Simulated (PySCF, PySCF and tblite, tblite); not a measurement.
# CH8OP2Si2: a path driven as pyramidal inversion, and NMR exchange

Aim: the barrier and rate of pyramidal inversion in CH8OP2Si2 (`CO[SiH]1P[SiH2]P1`), and what it does to NMR lines.

Programs: PySCF 2.14.0 with density-fitted response routines of our own, and tblite 0.8.0. All values are computed, except where a source is named. Atoms count from 0 throughout.

## 1. The starting structure

14 atoms, charge 0, multiplicity 1; geometry from: force field or distance geometry start.

Bonds of the start (Å): C0–H6 1.10, C0–H7 1.09, C0–H8 1.10, C0–O1 1.40, O1–Si2 1.67, P3–H10 1.42, P3–Si4 2.21, P5–H13 1.41, Si2–H9 1.49, Si2–P3 2.19, Si2–P5 2.18, Si4–H11 1.48, Si4–H12 1.48, Si4–P5 2.20.

## 2. GFN2-xTB relaxation, start minimum

The job: settings as JSON, then the geometry in Å.

```
{"job": {"xc": "GFN2-xTB", "basis": "xTB", "kind": "relax"}, "charge": 0, "multiplicity": 1}
C     -2.290900     0.980400    -0.922800
O     -1.164100     0.952700    -0.088300
Si    -0.445800    -0.512300     0.251700
P      1.091200    -0.971200    -1.245600
Si     2.239200     0.399000     0.062300
P      1.079500    -0.309000     1.794700
H     -3.129500     0.415500    -0.495000
H     -2.058900     0.616400    -1.921700
H     -2.615700     2.022100    -1.014700
H     -1.434400    -1.596300     0.482900
H      1.538700    -2.182500    -0.649900
H      1.990100     1.820600    -0.268700
H      3.660600     0.011100     0.149600
H      1.539200    -1.647000     1.771200
```

Started as:

```bash
OMP_NUM_THREADS=1 python ens_run.py task.json out
```

One launch serves the whole session.

Output:

```text
step      E/eV     max force
  0    -511.49970    2.569
  1    -511.70863    1.314
  2    -511.79618    0.632
  3    -511.83487    0.661
  4    -511.86306    0.453
  5    -511.88074    0.468
  6    -511.89747    0.342
  7    -511.91207    0.467
  8    -511.92525    0.417
  9    -511.93498    0.204
 10    -511.94225    0.265
 11    -511.95138    0.276
 12    -511.96210    0.341
 13    -511.97217    0.329
 14    -511.98145    0.287
 15    -511.99058    0.308
 16    -512.00028    0.335
 17    -512.01032    0.275
 18    -512.01824    0.224
 19    -512.02369    0.166
 20    -512.02896    0.229
 21    -512.03505    0.208
 22    -512.04054    0.191
 23    -512.04459    0.148
 24    -512.04796    0.159
 25    -512.05118    0.181
 26    -512.05440    0.134
 27    -512.05758    0.133
 28    -512.06055    0.132
 29    -512.06336    0.111
 30    -512.06604    0.135
 31    -512.06831    0.123
 32    -512.07004    0.091
 33    -512.07151    0.090
 34    -512.07279    0.093
 35    -512.07388    0.091
 36    -512.07487    0.093
 37    -512.07595    0.085
 38    -512.07743    0.132
 39    -512.07952    0.142
 40    -512.08145    0.144
 41    -512.08255    0.092
 42    -512.08309    0.051
 43    -512.08350    0.066
 44    -512.08408    0.085
 45    -512.08502    0.102
 46    -512.08618    0.090
 47    -512.08724    0.075
 48    -512.08804    0.065
 49    -512.08873    0.065
 50    -512.08943    0.078
 51    -512.09010    0.077
 52    -512.09063    0.061
 53    -512.09113    0.055
 54    -512.09172    0.071
 55    -512.09243    0.074
 56    -512.09310    0.060
 57    -512.09365    0.071
 58    -512.09412    0.067
 59    -512.09462    0.051
 60    -512.09514    0.054
 61    -512.09557    0.048
 62    -512.09587    0.044
 63    -512.09609    0.042
 64    -512.09634    0.043
 65    -512.09666    0.051
 66    -512.09703    0.055
 67    -512.09736    0.062
 68    -512.09757    0.037
 69    -512.09770    0.028
 70    -512.09782    0.028
 71    -512.09795    0.040
 72    -512.09811    0.052
 73    -512.09831    0.051
 74    -512.09855    0.047
 75    -512.09882    0.057
 76    -512.09908    0.052
 77    -512.09939    0.064
 78    -512.09982    0.080
 79    -512.10034    0.083
 80    -512.10087    0.067
 81    -512.10127    0.053
 82    -512.10157    0.046
 83    -512.10183    0.053
 84    -512.10211    0.046
 85    -512.10240    0.062
 86    -512.10278    0.061
 87    -512.10327    0.059
 88    -512.10396    0.068
 89    -512.10436    0.057
 90    -512.10486    0.039
 91    -512.10520    0.041
 92    -512.10550    0.051
 93    -512.10570    0.067
 94    -512.10608    0.052
 95    -512.10648    0.058
 96    -512.10689    0.059
 97    -512.10713    0.041
 98    -512.10736    0.037
 99    -512.10761    0.044
100    -512.10784    0.048
101    -512.10803    0.041
102    -512.10816    0.028
103    -512.10823    0.019
104    -512.10827    0.015
105    -512.10831    0.013
106    -512.10834    0.014
107    -512.10836    0.013
108    -512.10838    0.013
109    -512.10840    0.012
110    -512.10842    0.010
111    -512.10843    0.009
112    -512.10844    0.010
113    -512.10845    0.009
114    -512.10845    0.009
115    -512.10846    0.010
116    -512.10847    0.007
117    -512.10847    0.008
118    -512.10848    0.006
119    -512.10848    0.006
120    -512.10849    0.006
121    -512.10849    0.008
122    -512.10850    0.007
123    -512.10850    0.005
124    -512.10851    0.005
125    -512.10851    0.008
126    -512.10853    0.013
127    -512.10854    0.014
128    -512.10855    0.008
129    -512.10856    0.008
130    -512.10857    0.008
131    -512.10859    0.016
132    -512.10861    0.021
133    -512.10863    0.020
134    -512.10865    0.013
135    -512.10866    0.011
136    -512.10867    0.008
137    -512.10868    0.008
138    -512.10869    0.007
139    -512.10869    0.008
140    -512.10870    0.008
141    -512.10871    0.009
142    -512.10872    0.008
143    -512.10873    0.005
144    -512.10873    0.005
145    -512.10873    0.005
146    -512.10874    0.005
147    -512.10874    0.006
148    -512.10875    0.005
149    -512.10875    0.003
```

Gain 0.609 eV; displacement 0.63 Å root mean square.

## 3. Relaxed scan, inversion

The job: settings as JSON, then the geometry in Å.

```
{"job": {"xc": "GFN2-xTB", "basis": "xTB", "coordinate": [["t", [13, 4, 2, 5], 0.3333333333333333], ["t", [4, 2, 13, 5], 0.3333333333333333], ["t", [2, 13, 4, 5], 0.3333333333333333]], "kind": "drive"}, "charge": 0, "multiplicity": 1}
C     -2.475783     0.829798    -0.884322
O     -1.541967     0.700323     0.148163
Si    -0.422565    -0.455618     0.261091
P      0.992642    -0.411195    -1.510153
Si     2.473992     0.194099     0.099530
P      1.001621     0.315901     1.818143
H     -3.258705     0.076271    -0.778885
H     -1.992784     0.704046    -1.856348
H     -2.915051     1.824527    -0.817548
H     -0.988731    -1.790126     0.490485
H      1.295847    -1.759529    -1.488448
H      3.026230     1.513067    -0.205258
H      3.525863    -0.803250     0.302667
H      1.278713    -0.938788     2.326569
```

Output:

```text
point  coordinate     E/eV
  0     43.800     -511.94697
  1     29.900     -511.63025
  2     15.200     -511.38235
  3      0.100     -511.28333
  4    -15.100     -511.37696
  5    -29.800     -511.61211
  6    -43.600     -511.92255
  7    -54.100     -512.06918
```

Hardware: 1 thread of Intel Xeon 6975P-C, shared host.

The highest point is number 3, 15.3 kcal/mol above the first.

## 4. Nudged elastic band, leg 1

The job, as its differences from that of step 3:

```diff
@@ -1,2 +1,2 @@
-{"job": {"xc": "GFN2-xTB", "basis": "xTB", "coordinate": [["t", [13, 4, 2, 5], 0.3333333333333333], ["t", [4, 2, 13, 5], 0.3333333333333333], ["t", [2, 13, 4, 5], 0.3333333333333333]], "kind": "drive"}, "charge": 0, "multiplicity": 1}
+{"job": {"xc": "GFN2-xTB", "basis": "xTB", "kind": "neb"}, "charge": 0, "multiplicity": 1}
 C     -2.475783     0.829798    -0.884322
```

Output:

```text
image   E - E0 / eV
  0       0.0000
  1       0.0211
  2       0.2280
  3       0.8256
  4       0.1501
  5       0.0403
  6       0.0344
```

The highest point is number 3, 19.0 kcal/mol above the first.

## 5. Saddle search, leg 1

The job: settings as JSON, then the geometry in Å.

```
{"job": {"xc": "GFN2-xTB", "basis": "xTB", "kind": "saddle"}, "charge": 0, "multiplicity": 1}
C     -2.547858     0.771483    -0.689632
O     -1.650908     0.518908     0.354154
Si    -0.442053    -0.547376     0.317816
P      1.024393    -0.178871    -1.371759
Si     2.623997     0.029576     0.226120
P      1.094709    -0.055599     1.798712
H     -3.337454     0.016896    -0.698187
H     -2.032919     0.757988    -1.653320
H     -2.987350     1.754995    -0.525300
H     -0.937370    -1.925100     0.400243
H      1.257907    -1.504572    -1.685796
H      3.335535     1.300765     0.107892
H      3.550717    -1.102930     0.285189
H      1.048653     0.163837     3.133869
```

Output:

```text
step      E/eV     max force
  0    -511.28316   0.0457
  1    -511.28837   0.1546
  2    -511.28602   0.0332
  3    -511.28915   0.0157
  4    -511.29090   0.1555
  5    -511.29048   0.0262
  6    -511.29137   0.0091
  7    -511.29205   0.0440
  8    -511.29173   0.0055
  9    -511.29207   0.0137
 10    -511.29225   0.0089
 11    -511.29226   0.0000
lowest wavenumbers (cm-1): -518.5 39.8 74.1 108.1 129.0 188.0
```

Point group C1; 1 imaginary mode, 518i cm⁻¹, carried by H13, P5. Steps downhill from it reached both ends.

## 6. Shieldings, start: BHandHLYP/pcSseg-1

The job: settings as JSON, then the geometry in Å.

```
{"job": {"kind": "nmr", "xc": "BHandHLYP", "basis": "pcSseg-1", "pop": false}, "charge": 0, "multiplicity": 1}
C     -2.475783     0.829798    -0.884322
O     -1.541967     0.700323     0.148163
Si    -0.422565    -0.455618     0.261091
P      0.992642    -0.411195    -1.510153
Si     2.473992     0.194099     0.099530
P      1.001621     0.315901     1.818143
H     -3.258705     0.076271    -0.778885
H     -1.992784     0.704046    -1.856348
H     -2.915051     1.824527    -0.817548
H     -0.988731    -1.790126     0.490485
H      1.295847    -1.759529    -1.488448
H      3.026230     1.513067    -0.205258
H      3.525863    -0.803250     0.302667
H      1.278713    -0.938788     2.326569
```

Output:

```text
coarse grid: 13632 points
cycle   1  E = -1379.6260841535  dE =  6.790e-01  |g| = 6.342e-01  |ddm| = 3.419e+00
cycle   2  E = -1379.6041668179  dE =  2.192e-02  |g| = 7.582e-01  |ddm| = 1.212e+00
cycle   3  E = -1379.7091056947  dE = -1.049e-01  |g| = 6.002e-02  |ddm| = 7.124e-01
cycle   4  E = -1379.7098007408  dE = -6.950e-04  |g| = 2.560e-02  |ddm| = 1.000e-01
cycle   5  E = -1379.7099890959  dE = -1.884e-04  |g| = 3.592e-03  |ddm| = 3.883e-02
cycle   6  E = -1379.7099927810  dE = -3.685e-06  |g| = 7.475e-04  |ddm| = 6.542e-03
final grid: 113096 points
cycle   7  E = -1379.7376780697  dE = -7.548e-06  |g| = 2.332e-03  |ddm| = 8.976e-03
cycle   8  E = -1379.7376784660  dE = -3.963e-07  |g| = 1.892e-03  |ddm| = 3.075e-03
cycle   9  E = -1379.7376791720  dE = -7.060e-07  |g| = 2.660e-04  |ddm| = 1.224e-03
cycle  10  E = -1379.7376791829  dE = -1.092e-08  |g| = 8.818e-05  |ddm| = 2.740e-04
cycle  11  E = -1379.7376791846  dE = -1.668e-09  |g| = 2.007e-05  |ddm| = 1.089e-04
cycle  12  E = -1379.7376791847  dE = -1.078e-10  |g| = 3.048e-06  |ddm| = 2.975e-05
converged SCF energy = -1379.7376791847

GIAO shielding tensors (ppm)
atom      isotropic    diamagn.    paramagn.     s11        s22        s33       span
  0 C      135.733     241.232    -105.499    108.223    115.093    183.882     75.659
  1 O      315.628     399.500     -83.872    264.855    330.006    352.024     87.169
  2 Si     358.134     879.963    -521.830    300.043    335.080    439.279    139.236
  3 P      548.815     969.523    -420.709    411.738    586.520    648.185    236.447
  4 Si     423.410     879.800    -456.390    387.853    435.609    446.770     58.917
  5 P      544.696     968.977    -424.281    379.290    607.657    647.140    267.851
  6 H       28.452      27.844       0.607     24.081     25.957     35.316     11.235
  7 H       28.010      29.168      -1.157     23.193     27.508     33.329     10.135
  8 H       27.897      27.628       0.269     23.343     25.546     34.803     11.459
  9 H       26.254      30.740      -4.486     22.334     25.364     31.064      8.730
 10 H       30.026      32.239      -2.213     26.240     27.570     36.267     10.027
 11 H       27.581      29.786      -2.205     23.915     25.102     33.726      9.811
 12 H       27.252      29.591      -2.339     24.428     24.958     32.371      7.942
 13 H       29.829      31.790      -1.961     26.290     27.393     35.803      9.513
```

It took 18 s on 1 thread of Intel Xeon 6975P-C, shared host; peak memory 0.77 GiB.

Key values: HOMO -7.45 eV, LUMO 0.28 eV; dipole 1.79 D.

## 7. Shieldings, saddle of leg 1: BHandHLYP/pcSseg-1

The job: settings as JSON, then the geometry in Å.

```
{"job": {"kind": "nmr", "xc": "BHandHLYP", "basis": "pcSseg-1", "pop": false}, "charge": 0, "multiplicity": 1}
C     -2.590078     0.800126    -0.661531
O     -1.549094     0.632997     0.256815
Si    -0.421967    -0.518719     0.232390
P      1.126403    -0.283426    -1.414199
Si     2.659754     0.019325     0.235529
P      1.079671    -0.063364     1.756386
H     -3.295063    -0.031006    -0.591745
H     -2.200780     0.849459    -1.680880
H     -3.101132     1.731639    -0.419842
H     -1.012398    -1.859291     0.309897
H      1.355386    -1.636015    -1.586148
H      3.317186     1.319655     0.101614
H      3.637824    -1.063117     0.364220
H      0.994287     0.101737     3.097494
```

Output:

```text
coarse grid: 13632 points
cycle   1  E = -1379.6043723470  dE =  7.680e-01  |g| = 6.318e-01  |ddm| = 3.504e+00
cycle   2  E = -1379.5849134644  dE =  1.946e-02  |g| = 7.493e-01  |ddm| = 1.243e+00
cycle   3  E = -1379.6853393533  dE = -1.004e-01  |g| = 6.128e-02  |ddm| = 7.503e-01
cycle   4  E = -1379.6861045398  dE = -7.652e-04  |g| = 2.165e-02  |ddm| = 8.720e-02
cycle   5  E = -1379.6862258006  dE = -1.213e-04  |g| = 3.744e-03  |ddm| = 3.288e-02
cycle   6  E = -1379.6862296568  dE = -3.856e-06  |g| = 6.584e-04  |ddm| = 6.489e-03
final grid: 113096 points
cycle   7  E = -1379.7137045455  dE = -7.363e-06  |g| = 2.057e-03  |ddm| = 8.620e-03
cycle   8  E = -1379.7137048666  dE = -3.212e-07  |g| = 1.616e-03  |ddm| = 3.121e-03
cycle   9  E = -1379.7137053647  dE = -4.981e-07  |g| = 2.704e-04  |ddm| = 1.190e-03
cycle  10  E = -1379.7137053761  dE = -1.141e-08  |g| = 8.062e-05  |ddm| = 2.750e-04
cycle  11  E = -1379.7137053776  dE = -1.458e-09  |g| = 1.956e-05  |ddm| = 1.140e-04
cycle  12  E = -1379.7137053777  dE = -9.936e-11  |g| = 2.812e-06  |ddm| = 2.805e-05
converged SCF energy = -1379.7137053777

GIAO shielding tensors (ppm)
atom      isotropic    diamagn.    paramagn.     s11        s22        s33       span
  0 C      135.866     240.473    -104.607    110.391    112.907    184.302     73.911
  1 O      305.405     399.978     -94.573    264.029    324.396    327.792     63.763
  2 Si     342.719     880.271    -537.552    302.388    324.651    401.117     98.729
  3 P      582.543     969.836    -387.292    497.037    589.462    661.130    164.093
  4 Si     391.015     879.383    -488.369    348.365    400.502    424.177     75.812
  5 P      592.079     974.529    -382.450    388.241    612.471    775.527    387.286
  6 H       28.291      27.811       0.480     23.849     25.916     35.109     11.260
  7 H       28.123      28.979      -0.856     23.328     26.975     34.065     10.737
  8 H       27.856      27.469       0.387     23.296     25.480     34.792     11.496
  9 H       25.896      30.380      -4.484     21.764     24.508     31.416      9.652
 10 H       30.718      31.955      -1.237     26.291     26.841     39.021     12.730
 11 H       26.748      28.978      -2.230     22.984     23.680     33.580     10.597
 12 H       26.664      28.553      -1.889     23.001     24.048     32.943      9.942
 13 H       28.949      32.752      -3.803     21.470     24.881     40.496     19.026
```

It took 18 s on 1 thread of Intel Xeon 6975P-C, shared host; peak memory 0.79 GiB.

In short: HOMO -6.95 eV, LUMO 0.27 eV; dipole 1.18 D.

## 8. Shieldings, end: BHandHLYP/pcSseg-1

The job: settings as JSON, then the geometry in Å.

```
{"job": {"kind": "nmr", "xc": "BHandHLYP", "basis": "pcSseg-1", "pop": false}, "charge": 0, "multiplicity": 1}
C     -2.490666     0.776448    -0.696784
O     -1.519707     0.470242     0.263956
Si    -0.365486    -0.649187     0.104057
P      1.093719    -0.148966    -1.553683
Si     2.543994    -0.091863     0.192408
P      1.039732    -0.415753     1.850228
H     -3.218823    -0.033641    -0.765714
H     -2.029366     0.922448    -1.675956
H     -2.991767     1.692318    -0.385434
H     -0.893453    -2.013663     0.005937
H      1.352270    -1.456248    -1.919120
H      3.223973     1.202149     0.226065
H      3.490100    -1.206836     0.170308
H      0.786602     0.927188     2.044369
```

Output:

```text
coarse grid: 13632 points
cycle   1  E = -1379.6299164719  dE =  6.709e-01  |g| = 6.264e-01  |ddm| = 3.434e+00
cycle   2  E = -1379.6114390131  dE =  1.848e-02  |g| = 7.413e-01  |ddm| = 1.145e+00
cycle   3  E = -1379.7102965950  dE = -9.886e-02  |g| = 5.992e-02  |ddm| = 6.624e-01
cycle   4  E = -1379.7110271027  dE = -7.305e-04  |g| = 2.464e-02  |ddm| = 1.014e-01
cycle   5  E = -1379.7111974887  dE = -1.704e-04  |g| = 3.928e-03  |ddm| = 3.765e-02
cycle   6  E = -1379.7112020695  dE = -4.581e-06  |g| = 9.577e-04  |ddm| = 7.383e-03
final grid: 113096 points
cycle   7  E = -1379.7386522399  dE = -7.939e-06  |g| = 2.238e-03  |ddm| = 9.995e-03
cycle   8  E = -1379.7386525999  dE = -3.600e-07  |g| = 1.831e-03  |ddm| = 2.907e-03
cycle   9  E = -1379.7386532494  dE = -6.494e-07  |g| = 2.761e-04  |ddm| = 1.153e-03
cycle  10  E = -1379.7386532615  dE = -1.214e-08  |g| = 8.984e-05  |ddm| = 2.716e-04
cycle  11  E = -1379.7386532634  dE = -1.855e-09  |g| = 2.225e-05  |ddm| = 1.192e-04
cycle  12  E = -1379.7386532635  dE = -1.298e-10  |g| = 3.567e-06  |ddm| = 3.311e-05
converged SCF energy = -1379.7386532635

GIAO shielding tensors (ppm)
atom      isotropic    diamagn.    paramagn.     s11        s22        s33       span
  0 C      136.088     240.959    -104.870    107.576    116.492    184.197     76.621
  1 O      320.341     400.061     -79.720    269.176    337.702    354.145     84.969
  2 Si     358.903     879.885    -520.982    304.962    331.905    439.842    134.880
  3 P      553.529     969.525    -415.995    397.721    590.796    672.071    274.350
  4 Si     423.541     879.953    -456.412    393.536    422.643    454.445     60.909
  5 P      553.441     969.437    -415.997    401.608    591.831    666.883    265.275
  6 H       28.505      27.809       0.696     24.086     26.038     35.392     11.306
  7 H       28.054      29.140      -1.086     23.264     27.323     33.574     10.311
  8 H       27.956      27.709       0.247     23.384     25.627     34.857     11.473
  9 H       26.329      30.523      -4.194     22.665     25.011     31.311      8.646
 10 H       29.746      31.939      -2.193     25.637     27.103     36.499     10.862
 11 H       27.420      29.716      -2.297     24.147     24.679     33.432      9.285
 12 H       27.417      29.722      -2.305     24.515     24.914     32.823      8.308
 13 H       29.605      32.747      -3.142     26.142     27.405     35.268      9.126
```

Wall time 18 s (1 thread of Intel Xeon 6975P-C, shared host); peak memory 0.79 GiB.

This run: HOMO -7.48 eV, LUMO 0.33 eV; dipole 1.56 D.

[end of part 1 of 2]
